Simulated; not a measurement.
# InSnBi4Te8: levels at named points

Aim: the gap, band edges and levels at named points of InSnBi4Te8.

Computed with an electronic-structure code (DFT PBEsol, scalar-relativistic, plane waves, PAW, unless a step's input says otherwise).

That is the level of the relaxation; later steps name their own.

**1. The starting structure**

Symmetry: C2/m, No. 12, monoclinic system. Conventional cell: a = 29.054 Å, b = 4.444 Å, c = 7.697 Å, α = 90.00°, β = 95.07°, γ = 90.00°. Around In (site symmetry 2/m) lie 6 Te at 3.17 Å. Sn (site symmetry 2/m) is surrounded by 6 Te at 3.17 Å. Around Bi (site symmetry m) lie 6 Te at 3.08 to 3.29 Å. Te (site symmetry m) is surrounded by 3 Bi at 3.08 Å. Te (site symmetry m) has 2 Sn at 3.17 Å and 1 In at 3.17 Å and 3 Bi at 3.29 Å as nearest neighbours. Te (site symmetry m) has 2 In at 3.17 Å and 1 Sn at 3.17 Å and 3 Bi at 3.29 Å as nearest neighbours.

Structure file:

```cif
data_structure
_symmetry_space_group_name_H-M 'P 1'
_symmetry_Int_Tables_number 1
_cell_length_a 8.8873
_cell_length_b 8.8873
_cell_length_c 14.6959
_cell_angle_alpha 81.304
_cell_angle_beta 81.304
_cell_angle_gamma 60.000
_cell_volume 989.80
loop_
_atom_site_label
_atom_site_type_symbol
_atom_site_fract_x
_atom_site_fract_y
_atom_site_fract_z
_atom_site_occupancy
In1 In 0.00000 0.50000 0.00000 1
In2 In 0.50000 0.50000 0.00000 1
Sn1 Sn 0.00000 0.00000 0.00000 1
Sn2 Sn 0.50000 0.00000 0.00000 1
Bi1 Bi 0.71183 0.21183 0.72901 1
Bi2 Bi 0.21183 0.21183 0.72901 1
Bi3 Bi 0.71183 0.71183 0.72901 1
Bi4 Bi 0.21183 0.71183 0.72901 1
Bi5 Bi 0.78817 0.28817 0.27099 1
Bi6 Bi 0.28817 0.28817 0.27099 1
Bi7 Bi 0.78817 0.78817 0.27099 1
Bi8 Bi 0.28817 0.78817 0.27099 1
Te1 Te 0.56469 0.06469 0.61185 1
Te2 Te 0.06469 0.06469 0.61185 1
Te3 Te 0.56469 0.56469 0.61185 1
Te4 Te 0.06469 0.56469 0.61185 1
Te5 Te 0.64523 0.14523 0.12863 1
Te6 Te 0.14523 0.14523 0.12863 1
Te7 Te 0.64523 0.64523 0.12863 1
Te8 Te 0.14523 0.64523 0.12863 1
Te9 Te 0.85477 0.35477 0.87137 1
Te10 Te 0.35477 0.35477 0.87137 1
Te11 Te 0.85477 0.85477 0.87137 1
Te12 Te 0.35477 0.85477 0.87137 1
Te13 Te 0.93531 0.43531 0.38815 1
Te14 Te 0.43531 0.43531 0.38815 1
Te15 Te 0.93531 0.93531 0.38815 1
Te16 Te 0.43531 0.93531 0.38815 1
```

**2. Probe: one point at the start**

Contents of input.yaml:

```yaml
crystal:
  lattice:
    - [-4.44365039, 7.69662825, 0.0]
    - [-8.88730079, 0.0, 0.0]
    - [-2.2218252, 1.28277138, 14.47021551]
  atoms:
    - { symbol: In, position: [0.0, 0.5, 0.0] }
    - { symbol: In, position: [0.5, 0.5, 0.0] }
    - { symbol: Sn, position: [0.0, 0.0, 0.0] }
    - { symbol: Sn, position: [0.5, 0.0, 0.0] }
    - { symbol: Bi, position: [0.71183216, 0.21183216, 0.72900701] }
    - { symbol: Bi, position: [0.21183216, 0.21183216, 0.72900701] }
    - { symbol: Bi, position: [0.71183216, 0.71183216, 0.72900701] }
    - { symbol: Bi, position: [0.21183216, 0.71183216, 0.72900701] }
    - { symbol: Bi, position: [0.78816784, 0.28816784, 0.27099299] }
    - { symbol: Bi, position: [0.28816784, 0.28816784, 0.27099299] }
    - { symbol: Bi, position: [0.78816784, 0.78816784, 0.27099299] }
    - { symbol: Bi, position: [0.28816784, 0.78816784, 0.27099299] }
    - { symbol: Te, position: [0.56469226, 0.06469227, 0.61184641] }
    - { symbol: Te, position: [0.06469227, 0.06469227, 0.61184641] }
    - { symbol: Te, position: [0.56469226, 0.56469226, 0.61184641] }
    - { symbol: Te, position: [0.06469227, 0.56469226, 0.61184641] }
    - { symbol: Te, position: [0.64522851, 0.14522851, 0.12862894] }
    - { symbol: Te, position: [0.14522851, 0.14522851, 0.12862894] }
    - { symbol: Te, position: [0.64522851, 0.64522851, 0.12862894] }
    - { symbol: Te, position: [0.14522851, 0.64522851, 0.12862894] }
    - { symbol: Te, position: [0.85477149, 0.35477149, 0.87137106] }
    - { symbol: Te, position: [0.35477149, 0.35477149, 0.87137106] }
    - { symbol: Te, position: [0.85477149, 0.85477149, 0.87137106] }
    - { symbol: Te, position: [0.35477149, 0.85477149, 0.87137106] }
    - { symbol: Te, position: [0.93530774, 0.43530774, 0.38815359] }
    - { symbol: Te, position: [0.43530774, 0.43530774, 0.38815359] }
    - { symbol: Te, position: [0.93530774, 0.93530774, 0.38815359] }
    - { symbol: Te, position: [0.43530774, 0.93530774, 0.38815359] }
basis:
  ecutwfc: 420
kpoints:
  mp_grid: { grid: [4, 4, 2] }
hamiltonian:
  xc: pbesol
scf:
  occupations: { method: gaussian, width: 0.1 }
output:
  forces: true
  stress: true
  eigenvalues: true
```

Launch:

```console
> dft run input.yaml --threads 8 --pin off --max-ram 22528MiB --backend cpu --events-out ev --progress --plain --runs-dir out
```

Standard output (excerpt; [...] marks lines left out):

```text
Warning: RAYON_NUM_THREADS=8 ignored (pool sized by the plan → 8); use --threads N
[...]
Pseudopotentials: kind: paw
Pseudopotential: In, paw, valence charge 13, recommended cutoff 420 eV (normal), In.paw
Pseudopotential: Sn, paw, valence charge 14, recommended cutoff 420 eV (normal), Sn.paw
Pseudopotential: Bi, paw, valence charge 15, recommended cutoff 420 eV (normal), Bi.paw
Pseudopotential: Te, paw, valence charge 16, recommended cutoff 420 eV (normal), Te.paw
Functional definition: PBEsol
[...]
Crystal: 28 atoms, lattice volume = 989.795 Å³
Basis set: ecut = 420 eV, 19341 PW (Γ), exchange–correlation on 120×120×200 points (8 copies of the dense FFT grid, shifted against one another)
[...]
Entropy (-TS):   -0.063320 eV (-2.261 meV/atom)
Fermi energy:    8.178849 eV
[...]
--- Forces (eV/Å), atoms counted from 1 ---
  atom   1  In     0.00000000     0.00000000     0.00000000
  atom   2  In     0.00000000     0.00000000     0.00000000
  atom   3  Sn    -0.00000000     0.00000000     0.00000000
  atom   4  Sn    -0.00000000     0.00000000     0.00000000
  atom   5  Bi     0.00472956     0.00176716     0.05617897
  atom   6  Bi     0.00472956     0.00176716     0.05617897
  atom   7  Bi    -0.00674551    -0.00579224     0.01426205
  atom   8  Bi    -0.00674551    -0.00579224     0.01426205
[...]
--- Stress (GPa, compression-positive) ---
       -1.838597       0.042881      -0.000328
        0.042881      -1.881827      -0.005061
       -0.000328      -0.005061      -1.938853
  P = ⅓ Tr σ = -1.8864 GPa (-18.864 kbar)
--- Band table (eV; the first three rows and the last of 20) ---
[...]
```

It took 58 s on 8 threads of Arm Neoverse V2, shared host; peak memory 10 GiB.

The probe gives pressure -1.9 GPa, largest force 0.09 eV/Å, gap on this mesh none (metal). By this gap the next run takes a mesh of 6×6×4.

[end of part 1 of 3]
